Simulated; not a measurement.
# Zr3ZnN: the cost of one run

Program: an electronic-structure code. Level of theory: DFT PBE, scalar-relativistic, plane waves, PAW. These are calculated values, not measurements.

**1. The structure to begin with**

It takes space group P4/mmm (No. 123, tetragonal). The conventional cell has a = 4.957 Å, b = 4.957 Å, c = 3.498 Å, α = 90.00°, β = 90.00°, γ = 90.00°. Zr (site symmetry mmm) is surrounded by 2 Zn at 2.48 Å. Zr (site symmetry 4/mmm) is surrounded by 8 Zr at 3.03 Å. Zn (site symmetry 4/mmm) is surrounded by 2 N at 1.75 Å. N (site symmetry 4/mmm) is surrounded by 2 Zn at 1.75 Å.

Structure file:

```
Zr Zn N
1.0
     4.95710    0.00000    0.00000
     0.00000    4.95710    0.00000
     0.00000    0.00000    3.49825
Zr Zn N
3 1 1
Cartesian
  0.0000 2.4785 0.0000
  2.4785 0.0000 0.0000
  0.0000 0.0000 1.7491
  2.4785 2.4785 0.0000
  2.4785 2.4785 1.7491
```

The cell is invented: random cell by space group and Wyckoff sites (P4/mmm, No. 123). Lengths come from tabulated atomic sizes and are only a guess.

**2. Probe: one point on a coarse mesh**

File input.yaml:

```yaml
crystal:
  lattice:
    - [4.95709654, 0.0, 0.0]
    - [0.0, 4.95709654, 0.0]
    - [0.0, 0.0, 3.49824892]
  atoms:
    - { symbol: Zr, position: [0.0, 0.5, 0.0] }
    - { symbol: Zr, position: [0.5, 0.0, 0.0] }
    - { symbol: Zr, position: [0.0, 0.0, 0.5] }
    - { symbol: Zn, position: [0.5, 0.5, 0.0] }
    - { symbol: "N", position: [0.5, 0.5, 0.5] }
basis:
  ecutwfc: 420
kpoints:
  mp_grid: { grid: [4, 4, 6] }
hamiltonian:
  xc: pbe
scf:
  occupations: { method: gaussian, width: 0.1 }
  lower_state_search: "off"
output:
  forces: true
  stress: true
  eigenvalues: true
```

Run with:

```bash
> dft run input.yaml --threads 1 --pin off --max-ram 2560MiB --backend cpu --events-out ev --progress --plain --runs-dir out
```

Q: Estimate wall time and peak memory on 1 thread of Intel Xeon at 2.70GHz, shared host.

About 4.9 s, with a peak of 0.4 GiB.
